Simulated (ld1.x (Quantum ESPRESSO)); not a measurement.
# A TM potential for Cu, from input to tests

Do these settings give a usable potential? It is generated, then checked for transferability, scattering, ghosts and hardness.

The numbers are computed with ld1.x (Quantum ESPRESSO) 7.5 (PBEsol, scalar-relativistic, spin-unpolarised reference atom).

## Step 1: Starting point

The settings as typed:

```
element                 : copper (Cu, Z = 29)
type                    : norm-conserving Troullier–Martins (Kleinman–Bylander form)
frozen core             : [Ar]
valence charge          : 11
reference configuration : 3d9 4s0 4p0 (charge +2)
partial waves           : 4s (bound, empty): rc 1.35 bohr; 4p (bound, empty): rc 1.70 bohr; 3d (bound): rc 1.35 bohr
local potential         : the d channel
core correction         : not asked for
```

## Step 2: Generating the potential

Input file Cu.in:

```
 &input
   title='Cu', zed=29., rel=1, dft='PBESOL', iswitch=3,
   config='[Ar] 3d9 4s0 4p0',
   nld=3, rlderiv=1.85, eminld=-4.0, emaxld=5.0, deld=0.02
 /
 &inputp
   pseudotype=2, tm=.true., lloc=2,
   nlcc=.false.,
   file_pseudopw='Cu.UPF', file_wfcaegen='ae.wfc', file_wfcncgen='nc.wfc', file_beta='beta', file_chi='chi'
 /
3
4S  1  0   0.00   0.00  1.35  1.35  0.0
4P  2  1   0.00   0.00  1.70  1.70  0.0
3D  3  2   9.00   0.00  1.35  1.35  0.0
 &test
   configts(1)='3d9 4s0 4p0'
 /
```

On the command line:

```bash
ld1.x < Cu.in > Cu.out
```

Output in Cu.out (without the banner and most projector matrices):

```text
     Program LD1 v.7.5
     --------------------------- All-electron run ----------------------------

     Cu
     scalar relativistic calculation

     atomic number is 29.00
     dft =PBESOL   lsd =0 sic =0 latt =0  beta=0.20 tr2=1.0E-14
     Exchange-correlation= PBESOL
                           (   1   4  10   8   0   0   0)
     mesh =1199 r(mesh) = 100.25372 a.u. xmin = -7.00 dx = 0.01250
     1 Ry =  13.60569312 eV, c = 137.03599908

     n l     nl                  e(Ry)          e(Ha)          e(eV)
     1 0     1S 1( 2.00)      -651.8291      -325.9145     -8868.5867
     2 0     2S 1( 2.00)       -79.9018       -39.9509     -1087.1188
     2 1     2P 1( 6.00)       -69.2416       -34.6208      -942.0805
     3 0     3S 1( 2.00)       -10.2856        -5.1428      -139.9430
     3 1     3P 1( 6.00)        -7.1613        -3.5807       -97.4346
     3 2     3D 1( 9.00)        -2.1759        -1.0880       -29.6047
     4 0     4S 1( 0.00)        -1.6277        -0.8139       -22.1463
     4 1     4P 1( 0.00)        -1.1117        -0.5558       -15.1249

     final scf error:  7.0E-15 reached in  32 iterations

     Etot =   -3304.820424 Ry,   -1652.410212 Ha,  -44964.372515 eV

     Ekin =    3353.747721 Ry,    1676.873860 Ha,   45630.062298 eV
     Encl =   -7911.047324 Ry,   -3955.523662 Ha, -107635.282168 eV
     Eh   =    1383.468551 Ry,     691.734275 Ha,   18823.048546 eV
     Exc  =    -130.989371 Ry,     -65.494686 Ha,   -1782.201191 eV

     normalization and overlap integrals

     s(1S/1S) =  1.000000  <r> =   0.0522  <r2> =    0.0037  r(max) =   0.0341
     s(2S/2S) =  1.000000  <r> =   0.2354  <r2> =    0.0654  r(max) =   0.1960
     s(2P/2P) =  1.000000  <r> =   0.2065  <r2> =    0.0523  r(max) =   0.1585
     s(3S/3S) =  1.000000  <r> =   0.7106  <r2> =    0.5837  r(max) =   0.6112
     s(3P/3P) =  1.000000  <r> =   0.7455  <r2> =    0.6566  r(max) =   0.6189
     s(3D/3D) =  1.000000  <r> =   0.9212  <r2> =    1.1126  r(max) =   0.5961
     s(4S/4S) =  1.000000  <r> =   2.2758  <r2> =    5.8967  r(max) =   1.9546
     s(4P/4P) =  1.000000  <r> =   2.7664  <r2> =    8.7547  r(max) =   2.3577

     ------------------------ End of All-electron run ------------------------

     --------------------- Generating NC pseudopotential ---------------------

      Generating local pot.: lloc=2, matching radius rcloc =   1.3500

      Wfc   4S  rcut= 1.360  Using Troullier-Martins method

      Wfc   4P  rcut= 1.704  Using Troullier-Martins method

     ------------------- End of pseudopotential generation -------------------

     [... the all-electron block is printed once more ...]


     Computing logarithmic derivative in   1.84776
     Computing logarithmic derivative in   1.84776
     Computing the partial wave expansion
     R is outside the sphere for l=    0 j= 0.00
     R is outside the sphere for l=    1 j= 0.00
       no projector for channel:   2

     ---------------------- Testing the pseudopotential ----------------------

     Cu
     scalar relativistic calculation

     atomic number is 29.00   valence charge is 11.00
     dft =PBESOL   lsd =0 sic =0 latt =0  beta=0.20 tr2=1.0E-14
     mesh =1199 r(mesh) = 100.25372 xmin = -7.00 dx = 0.01250

     n l     nl             e AE (Ry)        e PS (Ry)    De AE-PS (Ry)
     3 2     3D   1( 9.00)       -2.17590       -2.17591        0.00001
     1 0     4S   1( 0.00)       -1.62772       -1.62771       -0.00001
     2 1     4P   1( 0.00)       -1.11166       -1.11166       -0.00001

     eps = 6.7E-15  iter = 18

     Etot =   -3304.820424 Ry,   -1652.410212 Ha,  -44964.372515 eV
     Etotps =   -93.894008 Ry,     -46.947004 Ha,   -1277.493055 eV

     Ekin =     139.049244 Ry,      69.524622 Ha,    1891.861340 eV
     Encl =    -297.524129 Ry,    -148.762064 Ha,   -4048.021990 eV
     Ehrt =      78.570899 Ry,      39.285449 Ha,    1069.011536 eV
     Ecxc =     -13.990022 Ry,      -6.995011 Ha,    -190.343942 eV

     ---------------------- End of pseudopotential test ----------------------
```

Run time: 5 s. Hardware: 1 thread, shared host. (Generation and the later configuration tests together.)

All-electron and pseudo partial waves u(r) = r·R(r), from the program's wave files:

| r (bohr) | 4p AE | 4p PS | 3d AE | 3d PS |
| --- | --- | --- | --- | --- |
| 0.085 | 0.1460 | 0.0040 | 0.0758 | 0.0116 |
| 0.170 | 0.1362 | 0.0156 | 0.3109 | 0.0862 |
| 0.255 | -0.0022 | 0.0337 | 0.5760 | 0.2550 |
| 0.340 | -0.1461 | 0.0565 | 0.7887 | 0.5010 |
| 0.425 | -0.2418 | 0.0820 | 0.9280 | 0.7669 |
| 0.510 | -0.2807 | 0.1082 | 1.0001 | 0.9848 |
| 0.595 | -0.2720 | 0.1334 | 1.0208 | 1.1105 |
| 0.680 | -0.2296 | 0.1566 | 1.0063 | 1.1382 |
| 0.765 | -0.1659 | 0.1777 | 0.9699 | 1.0927 |
| 0.850 | -0.0904 | 0.1976 | 0.9210 | 1.0090 |
| 0.935 | -0.0099 | 0.2175 | 0.8658 | 0.9161 |
| 1.020 | 0.0713 | 0.2392 | 0.8083 | 0.8306 |
| 1.105 | 0.1500 | 0.2646 | 0.7508 | 0.7578 |
| 1.190 | 0.2244 | 0.2949 | 0.6950 | 0.6961 |
| 1.275 | 0.2933 | 0.3310 | 0.6415 | 0.6415 |
| 1.360 | 0.3560 | 0.3724 | 0.5908 | 0.5908 |
| 1.445 | 0.4124 | 0.4175 | 0.5432 | 0.5432 |
| 1.530 | 0.4622 | 0.4631 | 0.4987 | 0.4987 |
| 1.615 | 0.5056 | 0.5056 | 0.4573 | 0.4573 |
| 1.700 | 0.5428 | 0.5428 | 0.4188 | 0.4188 |
| 1.785 | 0.5741 | 0.5741 | 0.3832 | 0.3832 |
| 1.870 | 0.5999 | 0.5999 | 0.3503 | 0.3503 |
| 1.955 | 0.6205 | 0.6205 | 0.3199 | 0.3199 |
| 2.040 | 0.6362 | 0.6362 | 0.2919 | 0.2919 |
| 2.125 | 0.6475 | 0.6475 | 0.2662 | 0.2662 |
| 2.210 | 0.6548 | 0.6548 | 0.2426 | 0.2426 |

## Step 3: Testing the new file in other configurations

Input file Cu.test.in:

```
 &input
   title='Cu', zed=29., rel=1, dft='PBESOL', iswitch=2,
   config='[Ar] 3d9 4s0 4p0'
 /
 &test
   file_pseudo='Cu.UPF', nconf=8,
   configts(1)='3d9 4s0 4p0',
   configts(2)='3d10 4s1 4p0',
   configts(3)='3d10 4s0 4p0',
   configts(4)='3d8 4s0 4p0',
   configts(5)='3d9 4s2 4p0',
   configts(6)='3d9 4s1 4p0',
   configts(7)='3d7 4s0 4p0',
   configts(8)='3d10 4s0 4p1'
 /
```

On the command line:

```bash
ld1.x < Cu.test.in > Cu.test.out
```

Cu.test.out, the pseudopotential blocks, each with the warnings that came before it:

```text
     ---------------------- Testing the pseudopotential ----------------------

     Cu
     scalar relativistic calculation

     atomic number is 29.00   valence charge is 11.00
     dft =PBESOL   lsd =0 sic =0 latt =0  beta=0.20 tr2=1.0E-14
     mesh =1199 r(mesh) = 100.25372 xmin = -7.00 dx = 0.01250

     n l     nl             e AE (Ry)        e PS (Ry)    De AE-PS (Ry)
     3 2     3D   1( 9.00)       -2.17590       -2.17591        0.00001
     1 0     4S   1( 0.00)       -1.62772       -1.62771       -0.00001
     2 1     4P   1( 0.00)       -1.11166       -1.11166       -0.00001

     eps = 6.7E-15  iter = 18

     Etot =   -3304.820424 Ry,   -1652.410212 Ha,  -44964.372515 eV
     Etotps =   -93.894008 Ry,     -46.947004 Ha,   -1277.493055 eV

     Ekin =     139.049244 Ry,      69.524622 Ha,    1891.861340 eV
     Encl =    -297.524129 Ry,    -148.762064 Ha,   -4048.021990 eV
     Ehrt =      78.570899 Ry,      39.285449 Ha,    1069.011536 eV
     Ecxc =     -13.990022 Ry,      -6.995011 Ha,    -190.343942 eV

     ---------------------- End of pseudopotential test ----------------------

     Warning: convergence not achieved
     Warning: n=1, l=0 expected 0 nodes, found 1
     Warning: n=2, l=1 expected 0 nodes, found 2
     Warning: n=3, l=2 expected 0 nodes, found 1
     ---------------------- Testing the pseudopotential ----------------------

     Cu
     [...]
     n l     nl             e AE (Ry)        e PS (Ry)    De AE-PS (Ry)
     3 2     3D   1(10.00)       -0.37181       -0.00000       -0.37181  !
     1 0     4S   1( 1.00)       -0.33866       -0.66693        0.32827  !
     2 1     4P   1( 0.00)       -0.04672       -0.04672        0.00000

     eps = 1.5E-01  iter =201

     Etot =   -3306.982469 Ry,   -1653.491235 Ha,  -44993.788637 eV
     Etotps =   -33.371458 Ry,     -16.685729 Ha,    -454.041813 eV
     dEtot_ae =      -2.162045 Ry
     dEtot_ps =      60.522550 Ry,   Delta E=     -62.684595 Ry

     [...]
     ---------------------- End of pseudopotential test ----------------------

     ---------------------- Testing the pseudopotential ----------------------

     Cu
     [...]
     n l     nl             e AE (Ry)        e PS (Ry)    De AE-PS (Ry)
     3 2     3D   1(10.00)       -1.00265       -0.99598       -0.00667  !
     1 0     4S   1( 0.00)       -0.86543       -0.87283        0.00740  !
     2 1     4P   1( 0.00)       -0.46986       -0.47536        0.00551  !

     eps = 8.8E-15  iter = 17

     Etot =   -3306.386894 Ry,   -1653.193447 Ha,  -44985.685432 eV
     Etotps =   -95.455495 Ry,     -47.727747 Ha,   -1298.738166 eV
     dEtot_ae =      -1.566470 Ry
     dEtot_ps =      -1.561487 Ry,   Delta E=      -0.004984 Ry

     [...]
     ---------------------- End of pseudopotential test ----------------------

     ---------------------- Testing the pseudopotential ----------------------

     Cu
     [...]
     n l     nl             e AE (Ry)        e PS (Ry)    De AE-PS (Ry)
     3 2     3D   1( 8.00)       -3.59268       -3.62189        0.02921  !
     1 0     4S   1( 0.00)       -2.51736       -2.51512       -0.00223
     2 1     4P   1( 0.00)       -1.89446       -1.88417       -0.01029  !

     eps = 3.5E-15  iter = 14

     Etot =   -3301.954541 Ry,   -1650.977271 Ha,  -44925.380194 eV
     Etotps =   -91.015124 Ry,     -45.507562 Ha,   -1238.323853 eV
     dEtot_ae =       2.865883 Ry
     dEtot_ps =       2.878883 Ry,   Delta E=      -0.013000 Ry

     [...]
     ---------------------- End of pseudopotential test ----------------------

     Warning: convergence not achieved
     ---------------------- Testing the pseudopotential ----------------------

     Cu
     [...]
     n l     nl             e AE (Ry)        e PS (Ry)    De AE-PS (Ry)
     3 2     3D   1( 9.00)       -0.70160       -0.70583        0.00422
     1 0     4S   1( 2.00)       -0.42860       -0.43219        0.00360
     2 1     4P   1( 0.00)       -0.08340       -0.08403        0.00063

     eps = 6.7E-13  iter =201

     Etot =   -3306.836563 Ry,   -1653.418281 Ha,  -44991.803480 eV
     Etotps =   -95.917978 Ry,     -47.958989 Ha,   -1305.030568 eV
     dEtot_ae =      -2.016139 Ry
     dEtot_ps =      -2.023970 Ry,   Delta E=       0.007831 Ry

     [...]
     ---------------------- End of pseudopotential test ----------------------

     Warning: convergence not achieved
     ---------------------- Testing the pseudopotential ----------------------

     Cu
     [...]
     n l     nl             e AE (Ry)        e PS (Ry)    De AE-PS (Ry)
     3 2     3D   1( 9.00)       -1.38821       -1.39202        0.00381
     1 0     4S   1( 1.00)       -0.99845       -1.00318        0.00473
     2 1     4P   1( 0.00)       -0.56024       -0.56275        0.00251

     eps = 4.1E-12  iter =201

     Etot =   -3306.129453 Ry,   -1653.064727 Ha,  -44982.182763 eV
     Etotps =   -95.206426 Ry,     -47.603213 Ha,   -1295.349416 eV
     dEtot_ae =      -1.309029 Ry
     dEtot_ps =      -1.312418 Ry,   Delta E=       0.003389 Ry

     [...]
     ---------------------- End of pseudopotential test ----------------------

     ---------------------- Testing the pseudopotential ----------------------

     Cu
     [...]
     n l     nl             e AE (Ry)        e PS (Ry)    De AE-PS (Ry)
     3 2     3D   1( 7.00)       -5.21100       -5.28556        0.07456  !
     1 0     4S   1( 0.00)       -3.51383       -3.52736        0.01353  !
     2 1     4P   1( 0.00)       -2.79501       -3.23163        0.43663  !

     eps = 6.2E-17  iter = 12

     Etot =   -3297.568566 Ry,   -1648.784283 Ha,  -44865.705963 eV
     Etotps =   -86.577691 Ry,     -43.288845 Ha,   -1177.949494 eV
     dEtot_ae =       7.251858 Ry
     dEtot_ps =       7.316317 Ry,   Delta E=      -0.064459 Ry

     [...]
     ---------------------- End of pseudopotential test ----------------------

     ---------------------- Testing the pseudopotential ----------------------

     Cu
     [...]
     n l     nl             e AE (Ry)        e PS (Ry)    De AE-PS (Ry)
     3 2     3D   1(10.00)       -0.52760       -0.51999       -0.00761  !
     1 0     4S   1( 0.00)       -0.44536       -0.44990        0.00454
     2 1     4P   1( 1.00)       -0.12525       -0.12656        0.00131

     eps = 7.3E-15  iter = 38

     Etot =   -3306.675972 Ry,   -1653.337986 Ha,  -44989.618536 eV
     Etotps =   -95.747991 Ry,     -47.873995 Ha,   -1302.717779 eV
     dEtot_ae =      -1.855548 Ry
     dEtot_ps =      -1.853983 Ry,   Delta E=      -0.001565 Ry

     [...]
     ---------------------- End of pseudopotential test ----------------------
```

1 test gave no usable energy difference (3d10 4s1 4p0).

Energies count from the reference configuration 3d9 4s0 4p0; the error is all-electron less pseudo. A star marks tests that logged a warning.

| valence configuration | charge | ΔE all-electron (eV) | error AE − PS (meV) |
| --- | --- | --- | --- |
| 3d10 4s0 4p0 | +1 | -21.313 | -68 |
| 3d8 4s0 4p0 | +3 | 38.992 | -177 |
| 3d9 4s2 4p0 * | 0 | -27.431 | +107 |
| 3d9 4s1 4p0 * | +1 | -17.810 | +46 |
| 3d7 4s0 4p0 | +4 | 98.667 | -877 |
| 3d10 4s0 4p1 | 0 | -25.246 | -21 |

## Step 4: Logarithmic derivatives

Taken from the files of the generation run. The phase is arctan(r·u′/u) with u = r·R, unwrapped, with energies in Ry. A pole is an energy at which the radial function vanishes at the test radius. The pseudo phase is shifted by a multiple of π to meet the all-electron one at the reference energy. Levels narrower than the energy grid can be missing from the poles. The last column is the largest difference on the grid between −1 and +1 Ry.

| channel | radius (bohr) | reference (Ry) | poles AE | poles PS | window around the reference with phases within 0.05 rad (Ry) | largest difference near zero (rad) |
| --- | --- | --- | --- | --- | --- | --- |
| s | 1.85 | -1.63 | 3.68 | 2.31 | below 1.4 | 0.038 |
| p | 1.85 | -1.11 | none | 4.38 | the whole range | 0.031 |
| d | 1.85 | -2.18 | -1.81 | -1.80 | below 0.5 | 0.073 |

Phases (rad) along the scan:

| E (Ry) | d AE | d PS | s AE | s PS |
| --- | --- | --- | --- | --- |
| -4.00 | 1.227 | 1.230 | 1.144 | 1.137 |
| -3.52 | 1.170 | 1.175 | 1.080 | 1.074 |
| -3.04 | 1.052 | 1.058 | 0.989 | 0.983 |
| -2.56 | 0.559 | 0.571 | 0.847 | 0.843 |
| -2.08 | -1.303 | -1.302 | 0.613 | 0.611 |
| -1.60 | -1.662 | -1.657 | 0.218 | 0.218 |
| -1.12 | -1.780 | -1.770 | -0.318 | -0.324 |
| -0.64 | -1.859 | -1.843 | -0.770 | -0.787 |
| -0.16 | -1.935 | -1.909 | -1.048 | -1.073 |
| 0.32 | -2.024 | -1.982 | -1.213 | -1.244 |
| 0.80 | -2.147 | -2.074 | -1.319 | -1.356 |
| 1.28 | -2.338 | -2.204 | -1.391 | -1.438 |
| 1.76 | -2.664 | -2.405 | -1.444 | -1.503 |
| 2.24 | -3.180 | -2.730 | -1.485 | -1.562 |
| 2.72 | -3.721 | -3.204 | -1.518 | -1.624 |
| 3.20 | -4.077 | -3.685 | -1.546 | -1.704 |
| 3.68 | -4.282 | -4.019 | -1.571 | -1.844 |
| 4.16 | -4.407 | -4.223 | -1.593 | -2.258 |
| 4.64 | -4.491 | -4.351 | -1.613 | -3.736 |

## Step 5: Plane-wave convergence, by spherical Bessel functions

This step uses the generator's waves and projectors in a separate script. Basis: spherical Bessel functions vanishing at 20 bohr, q² up to the cutoff; potential fixed at the reference.

All-electron valence levels (Ry): 4s -1.6277, 4p -1.1117, 3d -2.1759. The lowest levels of each channel (Ry) by cutoff; the last column sums, over occupied levels, occupation times the distance from the level at 400 Ry. A positive value at high cutoff is not a bound level.

| cutoff (Ry) | s #1 | s #2 | p #1 | p #2 | d #1 | f #1 | Σ f·Δε (mRy) |
| --- | --- | --- | --- | --- | --- | --- | --- |
| 8 | -1.7065 | -0.5904 | -1.1059 | -0.4385 | -0.6414 | -0.2667 | 13810.7 |
| 18 | -2.7847 | -1.0613 | -1.1191 | -0.4405 | -0.6913 | -0.2668 | 13361.9 |
| 35 | -9.1479 | -1.6122 | -3.1949 | -1.1104 | -0.8141 | -0.2669 | 12256.2 |
| 55 | -11.7426 | -1.6257 | -5.3655 | -1.1113 | -1.3802 | -0.2669 | 7160.9 |
| 80 | -12.2719 | -1.6264 | -6.2870 | -1.1116 | -1.9583 | -0.2669 | 1958.2 |
| 120 | -12.4018 | -1.6271 | -6.5670 | -1.1116 | -2.1687 | -0.2669 | 64.5 |
| 140 | -12.4033 | -1.6273 | -6.5693 | -1.1116 | -2.1751 | -0.2669 | 7.4 |
| 200 | -12.4112 | -1.6276 | -6.5702 | -1.1117 | -2.1756 | -0.2669 | 2.5 |
| 260 | -12.4118 | -1.6277 | -6.5706 | -1.1117 | -2.1759 | -0.2669 | 0.4 |
| 350 | -12.4119 | -1.6277 | -6.5707 | -1.1117 | -2.1759 | -0.2669 | 0.0 |
| 400 | -12.4119 | -1.6277 | -6.5707 | -1.1117 | -2.1759 | -0.2669 | 0.0 |

The sum stays within 10 mRy from 140 Ry and within 1 mRy from 260 Ry. The sum leaves out empty levels, which can need more. Ghost test: ghost states, bound below the all-electron valence or empty levels of the same l: s at -168.9 eV, p at -89.4 eV.

## Step 6: Results

| quantity | value |
| --- | --- |
| cutoffs for 10 and 1 mRy, occupied levels | 140 Ry and 260 Ry |
| bound ghosts | s at -168.87 eV, p at -89.40 eV |
| largest test error (AE − PS) | -877 meV, for 3d7 4s0 4p0 (1 test unsolved) |
| largest phase difference near zero energy, channels read | 0.073 rad |

It has a bound ghost (s, p), a state that the atom doesn't have, and that rules the file out. By total energies transferability is poor: the largest error is 877 meV on 98.7 eV, for 3d7 4s0 4p0. That test lies far up in energy; among those under 40 eV, nearer to bonding, the largest error is 177 meV. Of the tests 1 gave no usable energy difference, which is a warning in itself. It counts as very hard, with 140 Ry needed at the looser tolerance. Of the channels read, d scatters worst near zero energy, by up to 0.07 rad.
